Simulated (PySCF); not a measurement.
# In2Cl6: NMR shieldings

Aim: compute the NMR shieldings of In2Cl6.

Computed with PySCF 2.14.0 and routines of our own; the level stands in each step. Atoms count from 0.

## Step 1: The starting structure

8 atoms, charge 0, multiplicity 1; geometry from: GFN2-xTB.

## Step 2: Optimising the geometry at PBE0-D3(BJ)/def2-SVP

The job: settings as JSON, then the geometry in Å.

```
{"job": {"xc": "PBE0", "basis": "def2-SVP", "d3": "d3bj", "grid": 1, "maxiter": 30, "shake": 0.03, "kind": "geom"}, "charge": 0, "multiplicity": 1}
In     1.780630     0.047990     0.508170
Cl     2.522360    -1.698130     1.602200
Cl     2.713730     2.054580    -0.096280
Cl    -0.388640     0.722340     1.503300
In    -1.727290    -0.145240    -0.526790
Cl    -2.767110    -2.057320     0.067320
Cl    -2.531620     1.671390    -1.604060
Cl     0.536160    -0.681280    -1.537580
```

Run with:

```bash
$ OMP_NUM_THREADS=1 python heavy_run.py task.json out
```

The driver reads the jobs from task.json and runs them one after another.

Standard output:

```text
step   0  E = -3140.04513380  max force = 0.039068
step   1  E = -3140.05384538  max force = 0.003804
step   2  E = -3140.05443246  max force = 0.002902
step   3  E = -3140.05368310  max force = 0.007315
step   4  E = -3140.05500303  max force = 0.001821
step   5  E = -3140.05503177  max force = 0.001443
step   6  E = -3140.05493147  max force = 0.001539
step   7  E = -3140.05499178  max force = 0.000843
step   8  E = -3140.05502334  max force = 0.001090
step   9  E = -3140.05506379  max force = 0.000778
step  10  E = -3140.05505308  max force = 0.000420
step  11  E = -3140.05505784  max force = 0.000575
step  12  E = -3140.05506069  max force = 0.000669
step  13  E = -3140.05506223  max force = 0.000722
step  14  E = -3140.05506143  max force = 0.000687
step  15  E = -3140.05506090  max force = 0.000678
step  16  E = -3140.05506036  max force = 0.000655
step  17  E = -3140.05505983  max force = 0.000644
step  18  E = -3140.05505930  max force = 0.000623
step  19  E = -3140.05505878  max force = 0.000612
step  20  E = -3140.05505825  max force = 0.000592
step  21  E = -3140.05505774  max force = 0.000582
step  22  E = -3140.05505723  max force = 0.000563
step  23  E = -3140.05505672  max force = 0.000554
step  24  E = -3140.05505622  max force = 0.000535
step  25  E = -3140.05505574  max force = 0.000527
step  26  E = -3140.05505525  max force = 0.000509
step  27  E = -3140.05505478  max force = 0.000501
step  28  E = -3140.05505431  max force = 0.000485
step  29  E = -3140.05505385  max force = 0.000469
step  30  E = -3140.05505341  max force = 0.000467
optimisation not converged
```

It took 6.7 min on 1 thread of Intel Xeon 6975P-C, shared host; peak memory 0.88 GiB.

Relaxation path: (the energy doesn't fall at every step)

```
step  energy from step 0 (eV)  largest force component (eV/Å)
   0                   0.0000                          2.0090
   1                  -0.2371                          0.1956
   2                  -0.2530                          0.1492
   3                  -0.2326                          0.3762
   4                  -0.2686                          0.0936
   5                  -0.2693                          0.0742
   6                  -0.2666                          0.0791
   7                  -0.2682                          0.0433
   8                  -0.2691                          0.0561
   9                  -0.2702                          0.0400
  10                  -0.2699                          0.0216
  11                  -0.2700                          0.0296
  12                  -0.2701                          0.0344
  13                  -0.2702                          0.0371
  14                  -0.2701                          0.0353
  15                  -0.2701                          0.0349
  16                  -0.2701                          0.0337
  17                  -0.2701                          0.0331
  18                  -0.2701                          0.0320
  19                  -0.2701                          0.0315
  20                  -0.2701                          0.0304
  21                  -0.2700                          0.0299
  22                  -0.2700                          0.0290
  23                  -0.2700                          0.0285
  24                  -0.2700                          0.0275
  25                  -0.2700                          0.0271
  26                  -0.2700                          0.0262
  27                  -0.2700                          0.0258
  28                  -0.2700                          0.0249
  29                  -0.2699                          0.0241
  30                  -0.2699                          0.0240
```

Close pairs (by a distance rule), those that changed most:

```
   bond  before (Å)  after (Å)  change (Å)
In0–Cl1       2.190      2.314      +0.124
In4–Cl5       2.256      2.313      +0.057
Cl3–In4       2.582      2.528      -0.054
In4–Cl6       2.260      2.314      +0.054
In0–Cl3       2.480      2.527      +0.047
In0–Cl7       2.503      2.531      +0.028
In0–Cl2       2.294      2.315      +0.021
In4–Cl7       2.536      2.525      -0.012
```

The next job starts from the end point, and lists it.

The optimisation stopped before it met its thresholds, so this geometry is not quite a stationary point, and what follows inherits that.

```
                         at the end point                value
rotational constants (GHz, main isotopes)  0.619, 0.241, 0.204
                        dipole moment (D)                 0.38
```

## Step 3: NMR shieldings: PBE0/pcSseg-1 In:us-x2c-TZVPall-2c, spin–orbit

The job: settings as JSON, then the geometry in Å.

```
{"job": {"kind": "hnmr", "xc": "PBE0", "basis": {"default": "pcSseg-1", "In": "us-x2c-TZVPall-2c"}, "rel": "so"}, "charge": 0, "multiplicity": 1}
In     1.752630     0.244405     0.337179
Cl     2.739780    -1.589949     1.344976
Cl     2.842663     2.231143    -0.136255
Cl    -0.423288     0.722240     1.530656
In    -1.759131    -0.254394    -0.379945
Cl    -2.537978    -2.332787     0.271685
Cl    -2.881133     1.484236    -1.415839
Cl     0.404678    -0.590563    -1.636176
```

With the program's defaults for keys left out, this is: PBE0/pcSseg-1 In:us-x2c-TZVPall-2c GIAO NMR shielding, X2C with spin-orbit coupling, screened-nuclear two-electron part, Gaussian nuclei, gas phase.

Standard output:

```text
spin-free SCF
coarse grid: 54072 points
cycle   1  E = -14529.1752810004  dE =  1.631e-01  |g| = 8.167e-01  |ddm| = 3.354e+02
cycle   2  E = -14528.9787991428  dE =  1.965e-01  |g| = 1.294e+00  |ddm| = 2.484e+00
cycle   3  E = -14529.3321427190  dE = -3.533e-01  |g| = 7.626e-02  |ddm| = 1.506e+00
cycle   4  E = -14529.3329402884  dE = -7.976e-04  |g| = 4.367e-02  |ddm| = 1.247e-01
cycle   5  E = -14529.3333597283  dE = -4.194e-04  |g| = 9.802e-03  |ddm| = 5.487e-02
cycle   6  E = -14529.3333805695  dE = -2.084e-05  |g| = 1.958e-03  |ddm| = 1.144e-02
cycle   7  E = -14529.3333812690  dE = -6.995e-07  |g| = 2.887e-04  |ddm| = 2.134e-03
final grid: 98568 points
cycle   8  E = -14529.3305697488  dE = -1.225e-06  |g| = 1.672e-03  |ddm| = 1.858e-03
cycle   9  E = -14529.3305697436  dE =  5.191e-09  |g| = 3.487e-04  |ddm| = 6.542e-04
cycle  10  E = -14529.3305697436  dE =  1.819e-11  |g| = 3.404e-04  |ddm| = 7.156e-04
cycle  11  E = -14529.3305697710  dE = -2.745e-08  |g| = 2.940e-05  |ddm| = 3.797e-04
cycle  12  E = -14529.3305697712  dE = -1.965e-10  |g| = 2.865e-06  |ddm| = 3.048e-05
converged SCF energy = -14529.3305697712
two-component SCF
cycle   1  E = -14528.1853239762  dE = -1.453e+04  |FDS-SDF| = 5.795e+01
cycle   2  E = -14530.7778684272  dE = -2.593e+00  |FDS-SDF| = 4.249e-01
cycle   3  E = -14530.7786444818  dE = -7.761e-04  |FDS-SDF| = 1.112e-02
cycle   4  E = -14530.7786532473  dE = -8.765e-06  |FDS-SDF| = 5.203e-03
cycle   5  E = -14530.7786548001  dE = -1.553e-06  |FDS-SDF| = 1.716e-03
cycle   6  E = -14530.7786552831  dE = -4.830e-07  |FDS-SDF| = 4.717e-04
cycle   7  E = -14530.7786553828  dE = -9.968e-08  |FDS-SDF| = 1.597e-04
cycle   8  E = -14530.7786554004  dE = -1.756e-08  |FDS-SDF| = 5.315e-05
converged, E = -14530.7786554004

Field gradients (au) and densities at the nuclei (bohr^-3)
atom        Vxx        Vyy        Vzz        centre      nuclear mean
  0 In     0.2240     1.9311    -2.1551     159535.901     158532.474
  1 Cl    -1.1599    -1.2928     2.4527       2817.183       2817.131
  2 Cl    -1.1738    -1.3129     2.4866       2817.189       2817.138
  3 Cl     0.4956     1.0517    -1.5473       2817.178       2817.126
  4 In     0.3785     1.9058    -2.2843     159535.990     158532.563
  5 Cl    -1.1923    -1.3057     2.4980       2817.191       2817.140
  6 Cl    -1.1856    -1.3024     2.4880       2817.188       2817.137
  7 Cl     0.4917     1.0577    -1.5494       2817.178       2817.127
without picture change
  0 In                          -2.4003                    321424.960
  4 In                          -2.5480                    321425.142

Core orbital energies (eV)
atom   shell        mean    spread
  0 In 1s       -27798.585   0.000
  0 In 2s        -4187.231   0.000
  0 In 3s         -806.612   0.000
  0 In 4s         -128.555   0.000
  0 In 2p1/2     -3901.912   0.000
  0 In 2p3/2     -3691.453   0.022
  0 In 3p1/2      -691.264   0.000
  0 In 3p3/2      -652.829   0.068
  0 In 4p1/2       -90.410   0.000
  0 In 4p3/2       -83.675   0.076
  0 In 3d3/2      -449.269   0.066
  0 In 3d5/2      -441.547   0.086
  0 In 4d3/2       -24.379   0.008
  0 In 4d5/2       -23.507   0.132
  1 Cl 1s        -2777.744   0.000
  1 Cl 2s         -261.417   0.000
  1 Cl 3s          -23.069   0.000
  1 Cl 2p1/2      -199.259   0.000
  1 Cl 2p3/2      -197.577   0.111
  2 Cl 1s        -2777.814   0.000
  2 Cl 2s         -261.484   0.000
  2 Cl 3s          -23.126   0.000
  2 Cl 2p1/2      -199.327   0.000
  2 Cl 2p3/2      -197.645   0.112
  3 Cl 1s        -2778.942   0.000
  3 Cl 2s         -262.629   0.000
  3 Cl 3s          -24.274   0.000
  3 Cl 2p1/2      -200.467   0.000
  3 Cl 2p3/2      -198.789   0.076
  4 In 1s       -27798.619   0.000
  4 In 2s        -4187.266   0.000
  4 In 3s         -806.647   0.000
  4 In 4s         -128.590   0.000
  4 In 2p1/2     -3901.947   0.000
  4 In 2p3/2     -3691.488   0.023
  4 In 3p1/2      -691.299   0.000
  4 In 3p3/2      -652.864   0.072
  4 In 4p1/2       -90.444   0.000
  4 In 4p3/2       -83.709   0.080
  4 In 3d3/2      -449.304   0.070
  4 In 3d5/2      -441.582   0.091
  4 In 4d3/2       -24.416   0.011
  4 In 4d5/2       -23.543   0.138
  5 Cl 1s        -2777.851   0.000
  5 Cl 2s         -261.521   0.000
  5 Cl 3s          -23.163   0.000
  5 Cl 2p1/2      -199.363   0.000
  5 Cl 2p3/2      -197.681   0.113
  6 Cl 1s        -2777.840   0.000
  6 Cl 2s         -261.511   0.000
  6 Cl 3s          -23.155   0.000
  6 Cl 2p1/2      -199.354   0.000
  6 Cl 2p3/2      -197.671   0.113
  7 Cl 1s        -2778.950   0.000
  7 Cl 2s         -262.636   0.000
  7 Cl 3s          -24.281   0.000
  7 Cl 2p1/2      -200.475   0.000
  7 Cl 2p3/2      -198.797   0.076

Shielding tensors (ppm)
atom      isotropic    diamagn.    paramagn.     s11        s22        s33       span
  0 In     4044.59     4620.74     -576.15    3706.61    3896.59    4530.57     823.96
  1 Cl      887.85     1122.84     -234.99     785.42     835.99    1042.13     256.71
  2 Cl      896.18     1122.65     -226.46     793.31     846.74    1048.50     255.18
  3 Cl      793.99     1125.32     -331.33     605.58     881.75     894.63     289.05
  4 In     4047.76     4620.79     -573.03    3701.11    3880.24    4561.93     860.82
  5 Cl      891.61     1122.77     -231.17     786.58     843.43    1044.81     258.23
  6 Cl      890.77     1122.71     -231.94     784.18     843.41    1044.72     260.54
  7 Cl      794.24     1125.25     -331.01     605.68     881.87     895.19     289.51
```

It took 10 min on 1 thread of Intel Xeon 6975P-C, shared host; peak memory 2.7 GiB.

Key values:

```
                       quantity       value
energy from spin-orbit coupling  -1.4481 Eh
```

## Step 4: NMR shieldings: PBE0/pcSseg-1 In:us-x2c-TZVPall-2c, spin-free

The job, as its differences from that of step 3:

```diff
@@ -1,2 +1,2 @@
-{"job": {"kind": "hnmr", "xc": "PBE0", "basis": {"default": "pcSseg-1", "In": "us-x2c-TZVPall-2c"}, "rel": "so"}, "charge": 0, "multiplicity": 1}
+{"job": {"kind": "hnmr", "xc": "PBE0", "basis": {"default": "pcSseg-1", "In": "us-x2c-TZVPall-2c"}, "rel": "sf"}, "charge": 0, "multiplicity": 1}
 In     1.752630     0.244405     0.337179
```

Level: PBE0/pcSseg-1 In:us-x2c-TZVPall-2c GIAO NMR shielding, spin-free X2C, Gaussian nuclei, gas phase.

Standard output:

```text
spin-free SCF
coarse grid: 54072 points
cycle   1  E = -14529.1752810004  dE =  1.631e-01  |g| = 8.167e-01  |ddm| = 3.354e+02
cycle   2  E = -14528.9787991428  dE =  1.965e-01  |g| = 1.294e+00  |ddm| = 2.484e+00
cycle   3  E = -14529.3321427190  dE = -3.533e-01  |g| = 7.626e-02  |ddm| = 1.506e+00
cycle   4  E = -14529.3329402884  dE = -7.976e-04  |g| = 4.367e-02  |ddm| = 1.247e-01
cycle   5  E = -14529.3333597283  dE = -4.194e-04  |g| = 9.802e-03  |ddm| = 5.487e-02
cycle   6  E = -14529.3333805695  dE = -2.084e-05  |g| = 1.958e-03  |ddm| = 1.144e-02
cycle   7  E = -14529.3333812690  dE = -6.995e-07  |g| = 2.887e-04  |ddm| = 2.134e-03
final grid: 98568 points
cycle   8  E = -14529.3305697488  dE = -1.225e-06  |g| = 1.672e-03  |ddm| = 1.858e-03
cycle   9  E = -14529.3305697436  dE =  5.191e-09  |g| = 3.487e-04  |ddm| = 6.542e-04
cycle  10  E = -14529.3305697436  dE =  1.819e-11  |g| = 3.404e-04  |ddm| = 7.156e-04
cycle  11  E = -14529.3305697710  dE = -2.745e-08  |g| = 2.940e-05  |ddm| = 3.797e-04
cycle  12  E = -14529.3305697712  dE = -1.965e-10  |g| = 2.865e-06  |ddm| = 3.048e-05
converged SCF energy = -14529.3305697712
check of the scalar solution
cycle   1  E = -14529.3305697712  dE = -1.453e+04  |FDS-SDF| = 5.650e+00
cycle   2  E = -14529.3322862197  dE = -1.716e-03  |FDS-SDF| = 3.368e-03
cycle   3  E = -14529.3322862211  dE = -1.350e-09  |FDS-SDF| = 1.101e-04
cycle   4  E = -14529.3322862211  dE = -2.183e-11  |FDS-SDF| = 8.074e-05
converged, E = -14529.3322862211

Field gradients (au) and densities at the nuclei (bohr^-3)
atom        Vxx        Vyy        Vzz        centre      nuclear mean
  0 In     0.2226     1.9266    -2.1492     159451.372     158447.946
  1 Cl    -1.1589    -1.2916     2.4505       2817.198       2817.147
  2 Cl    -1.1728    -1.3117     2.4845       2817.205       2817.153
  3 Cl     0.4954     1.0507    -1.5461       2817.193       2817.142
  4 In     0.3768     1.9013    -2.2781     159451.461     158448.034
  5 Cl    -1.1914    -1.3045     2.4959       2817.207       2817.155
  6 Cl    -1.1846    -1.3012     2.4858       2817.204       2817.152
  7 Cl     0.4916     1.0568    -1.5483       2817.194       2817.142
without picture change
  0 In                          -2.3962                    321435.343
  4 In                          -2.5439                    321435.525

Core orbital energies (eV)
atom   shell        mean    spread
  0 In 1s       -27799.942   0.000
  0 In 2s        -4187.495   0.000
  0 In 3s         -806.671   0.000
  0 In 4s         -128.565   0.000
  0 In 2p        -3759.206   0.037
  0 In 3p         -665.224   0.117
  0 In 4p          -85.840   0.132
  0 In 3d         -444.656   0.094
  0 In 4d          -23.856   0.212
  1 Cl 1s        -2777.742   0.000
  1 Cl 2s         -261.415   0.000
  1 Cl 3s          -23.069   0.000
  1 Cl 2p         -198.135   0.176
  2 Cl 1s        -2777.812   0.000
  2 Cl 2s         -261.483   0.000
  2 Cl 3s          -23.126   0.000
  2 Cl 2p         -198.203   0.178
  3 Cl 1s        -2778.941   0.000
  3 Cl 2s         -262.628   0.000
  3 Cl 3s          -24.275   0.000
  3 Cl 2p         -199.347   0.121
  4 In 1s       -27799.976   0.000
  4 In 2s        -4187.531   0.000
  4 In 3s         -806.706   0.000
  4 In 4s         -128.599   0.000
  4 In 2p        -3759.241   0.038
  4 In 3p         -665.259   0.122
  4 In 4p          -85.874   0.136
  4 In 3d         -444.691   0.100
  4 In 4d          -23.892   0.237
  5 Cl 1s        -2777.848   0.000
  5 Cl 2s         -261.519   0.000
  5 Cl 3s          -23.163   0.000
  5 Cl 2p         -198.240   0.179
  6 Cl 1s        -2777.838   0.000
  6 Cl 2s         -261.509   0.000
  6 Cl 3s          -23.155   0.000
  6 Cl 2p         -198.230   0.179
  7 Cl 1s        -2778.949   0.000
  7 Cl 2s         -262.636   0.000
  7 Cl 3s          -24.281   0.000
  7 Cl 2p         -199.355   0.121

Shielding tensors (ppm)
atom      isotropic    diamagn.    paramagn.     s11        s22        s33       span
  0 In     3126.97     4997.28    -1870.31    2753.36    2972.85    3654.70     901.34
  1 Cl      897.13     1140.47     -243.34     790.44     842.84    1058.11     267.68
  2 Cl      905.58     1140.28     -234.70     798.40     853.58    1064.75     266.35
  3 Cl      800.34     1143.07     -342.74     608.37     888.46     904.18     295.81
  4 In     3130.65     4997.28    -1866.62    2751.72    2952.31    3687.93     936.21
  5 Cl      900.87     1140.40     -239.53     791.63     850.05    1060.94     269.31
  6 Cl      900.08     1140.33     -240.25     789.30     850.13    1060.82     271.52
  7 Cl      800.59     1143.01     -342.42     608.45     888.66     904.66     296.21
```

Run time: 3.1 min. Hardware: 1 thread of Intel Xeon 6975P-C, shared host; peak memory 1.9 GiB.

## Step 5: Shieldings side by side

```
                                                   run     In0     In4    Cl2    Cl6    Cl1    Cl5    Cl3     time
step 3, PBE0/pcSseg-1 In:us-x2c-TZVPall-2c, spin–orbit  4044.6  4047.8  896.2  890.8  887.8  891.6  794.0   10 min
 step 4, PBE0/pcSseg-1 In:us-x2c-TZVPall-2c, spin-free  3127.0  3130.7  905.6  900.1  897.1  900.9  800.3  3.1 min
```

## Step 6: Summary of results

| quantity | value |
| --- | --- |
| rotational constants (main isotopes) | 0.62, 0.24, 0.20 GHz |
| energy from spin-orbit coupling (step 3, PBE0/pcSseg-1 In:us-x2c-TZVPall-2c, spin–orbit) | -1.4481 Eh |
| shieldings (step 3, PBE0/pcSseg-1 In:us-x2c-TZVPall-2c, spin–orbit) | In0 4044.6, Cl1 887.8, Cl2 896.2, Cl3 794.0, In4 4047.8, Cl5 891.6, Cl6 890.8, Cl7 794.2 ppm |
| shieldings (step 4, PBE0/pcSseg-1 In:us-x2c-TZVPall-2c, spin-free) | In0 3127.0, Cl1 897.1, Cl2 905.6, Cl3 800.3, In4 3130.7, Cl5 900.9, Cl6 900.1, Cl7 800.6 ppm |

What this shows: The start of the PBE0/def2-SVP relaxation was shaken at random by about 0.03 Å, so part of the energy gained, and of the first lengths quoted, undoes that. Relaxing lowered the energy by 0.270 eV in 30 steps; the close pair that moved most is In0–Cl1, from 2.190 to 2.314 Å. A contracted two-component basis is stiff near heavy nuclei, so the absolute shieldings of the heavy atoms from it are rough. In0 (with its equivalent atoms) moves most between the runs, by 918 ppm; the labels say what changes from run to run.
